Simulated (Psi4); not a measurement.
# CuNH2 (SMILES [NH2][Cu]) at M06-L/cc-pVTZ (Coulomb fitting set, sweep point 1)

Aim: the vertical ionisation energy of CuNH2 at M06-L/cc-pVTZ (Coulomb fitting set, sweep point 1), from 2 runs. 

Program for the calculation: Psi4 1.11.

3 further runs of the same task are left out: 3 that didn't finish.

### Step 1. The molecule

CuNH2 has 4 atoms, charge 0, and is taken as a singlet. As SMILES, `[NH2][Cu]`. The shape is that of a PBE0-D4/def2-TZVP optimisation.

Bond lengths: N1–Cu2 1.830 Å, N1–H3 1.019 Å, N1–H4 1.019 Å. Angles: Cu2–N1–H3 107.0°, Cu2–N1–H4 107.0°, H3–N1–H4 104.5°.

### Step 2. The energy at M06-L/cc-pVTZ (Coulomb fitting set, sweep point 1)

Contents of calc.in:

```
memory 1.6 GB

molecule m {
  0 1
  N     -0.277300     0.250900     0.117500
  Cu     1.383600    -0.301600     0.652600
  H     -0.862400    -0.581500     0.055500
  H     -0.188400     0.571900    -0.845900
  symmetry c1
}

set puream true
set scf_type df
set dft_radial_points 99
set dft_spherical_points 590
set df_basis_scf def2-universal-jfit

e, wfn = energy("m06-l/cc-pVTZ", return_wfn=True)
```

On the command line:

```
$ psi4 -n 1 calc.in calc.out
```

calc.out:

```text
[...]
  Running in c1 symmetry.
[...]
  Nuclear repulsion =   79.397725323578655
[...]
  Multiplicity = 1
[...]
  Nalpha       = 19
  Nbeta        = 19
[...]
    Number of basis functions: 126
[...]
   @DF-RKS iter   1: -1693.07627320391202    9.34537e-01   3.75164e-02 ADIIS/DIIS
[...]
   @DF-RKS iter  14: -1696.45531890484995   -8.04584e-09   2.15304e-07 DIIS
[...]
    Orbital Energies [Eh]
    ---------------------
    Doubly Occupied:
       1A   -322.400833     2A    -38.702523     3A    -33.816106
       4A    -33.815899     5A    -33.815717     6A    -14.135246
       7A     -4.292945     8A     -2.751168     9A     -2.742527
      10A     -2.740997    11A     -0.765350    12A     -0.398572
      13A     -0.316912    14A     -0.244231    15A     -0.215935
      16A     -0.211624    17A     -0.211537    18A     -0.198012
      19A     -0.179531
[...]
  @DF-RKS Final Energy: -1696.45531890484995
   => Energetics <=
    Nuclear Repulsion Energy =             79.3977253235786549
    One-Electron Energy =               -2521.7030192765878382
    Two-Electron Energy =                 820.6583346457950938
    DFT Exchange-Correlation Energy =     -74.8083595976356150
    Empirical Dispersion Energy =           0.0000000000000000
    VV10 Nonlocal Energy =                  0.0000000000000000
    Total Energy =                      -1696.4553189048499462
[...]
 Multipole Moments:
 ------------------------------------------------------------------------------------
     Multipole            Electronic (a.u.)      Nuclear  (a.u.)        Total (a.u.)
 ------------------------------------------------------------------------------------
 L = 1.  Multiply by 2.5417464519 to convert [e a0] to [Debye]
 Dipole X            :          5.3960764           -4.5308784            0.8651979
 Dipole Y            :         -1.3373189            0.8489829           -0.4883360
 Dipole Z            :          2.3241187           -2.3019292            0.0221896
 Magnitude           :                                                    0.9937464
[...]
```

Run time: 40 s. Hardware: 1 thread of Intel Xeon Platinum 8488C (Sapphire Rapids), shared host; peak memory 1.6 GiB.

### Step 3. The doublet cation

Contents of job.in:

```
memory 1600 mb

molecule geom {
  1 2
  N     -0.277300     0.250900     0.117500
  Cu     1.383600    -0.301600     0.652600
  H     -0.862400    -0.581500     0.055500
  H     -0.188400     0.571900    -0.845900
  symmetry c1
}

set {
  basis                cc-pVTZ
  reference            uks
  puream               true
  scf_type             df
  dft_radial_points    99
  dft_spherical_points 590
  df_basis_scf         def2-universal-jfit
  maxiter              150
}

E, wfn = energy("m06-l", return_wfn=True)
```

On the command line:

```
$ psi4 job.in job.out -n 1
```

job.out:

```text
[...]
  Running in c1 symmetry.
[...]
  Nuclear repulsion =   79.397725323578655
[...]
  Multiplicity = 2
[...]
  Nalpha       = 19
  Nbeta        = 18
[...]
    Number of basis functions: 126
[...]
   @DF-UKS iter   1: -1692.93925179780717    1.07156e+00   3.72041e-02 ADIIS/DIIS
[...]
   @DF-UKS iter  15: -1696.15340374593916   -2.89306e-08   3.27659e-07 DIIS
[...]
   @S^2 Observed:                7.577802907E-01
[...]
    Orbital Energies [Eh]
    ---------------------
    Alpha Occupied:
       1A   -322.691842     2A    -38.994153     3A    -34.108477
       4A    -34.106241     5A    -34.104612     6A    -14.457891
       7A     -4.592053     8A     -3.056731     9A     -3.041803
      10A     -3.033700    11A     -1.080308    12A     -0.691506
      13A     -0.615649    14A     -0.568427    15A     -0.508106
      16A     -0.507150    17A     -0.504169    18A     -0.498889
      19A     -0.483769
    Alpha Virtual:
      20A     -0.313927    21A     -0.188482    22A     -0.185122
      23A     -0.155638    24A     -0.104958    25A     -0.089412
[...]
  @DF-UKS Final Energy: -1696.15340374593916
   => Energetics <=
    Nuclear Repulsion Energy =             79.3977253235786549
    One-Electron Energy =               -2510.6175831977102462
    Two-Electron Energy =                 809.6427984560390314
    DFT Exchange-Correlation Energy =     -74.5763443278466127
    Empirical Dispersion Energy =           0.0000000000000000
    VV10 Nonlocal Energy =                  0.0000000000000000
    Total Energy =                      -1696.1534037459391584
[...]
 Multipole Moments:
 ------------------------------------------------------------------------------------
     Multipole            Electronic (a.u.)      Nuclear  (a.u.)        Total (a.u.)
 ------------------------------------------------------------------------------------
 L = 1.  Multiply by 2.5417464519 to convert [e a0] to [Debye]
 Dipole X            :          4.6136638           -4.5308784            0.0827854
 Dipole Y            :         -1.2462119            0.8489829           -0.3972290
 Dipole Z            :          1.8555802           -2.3019292           -0.4463490
 Magnitude           :                                                    0.6032178
[...]
```

Run time: 60 s. Hardware: 1 thread of Intel Xeon Platinum 8488C (Sapphire Rapids), shared host; peak memory 1.6 GiB.

### Step 4. What came out

Level: M06-L/cc-pVTZ (Coulomb fitting set, sweep point 1).

```
                                          quantity           value
                       singlet CuNH2: total energy  -1696.45532 Eh
                      singlet CuNH2: dipole moment          2.53 D
                        singlet CuNH2: HOMO energy        -4.89 eV
                        singlet CuNH2: LUMO energy        -2.38 eV
                      singlet CuNH2: HOMO–LUMO gap         2.50 eV
                      doublet cation: total energy  -1696.15340 Eh
doublet cation: HOMO energy (highest over α and β)       -12.99 eV
 doublet cation: LUMO energy (lowest over α and β)       -11.51 eV
                              doublet cation: ⟨S²⟩           0.758
vertical ionisation energy (to the doublet cation)        8.216 eV
```

The vertical ionisation energy comes to 8.22 eV (189 kcal/mol). The negative HOMO energy of the first species, 4.89 eV, lies 3.33 eV below that difference.
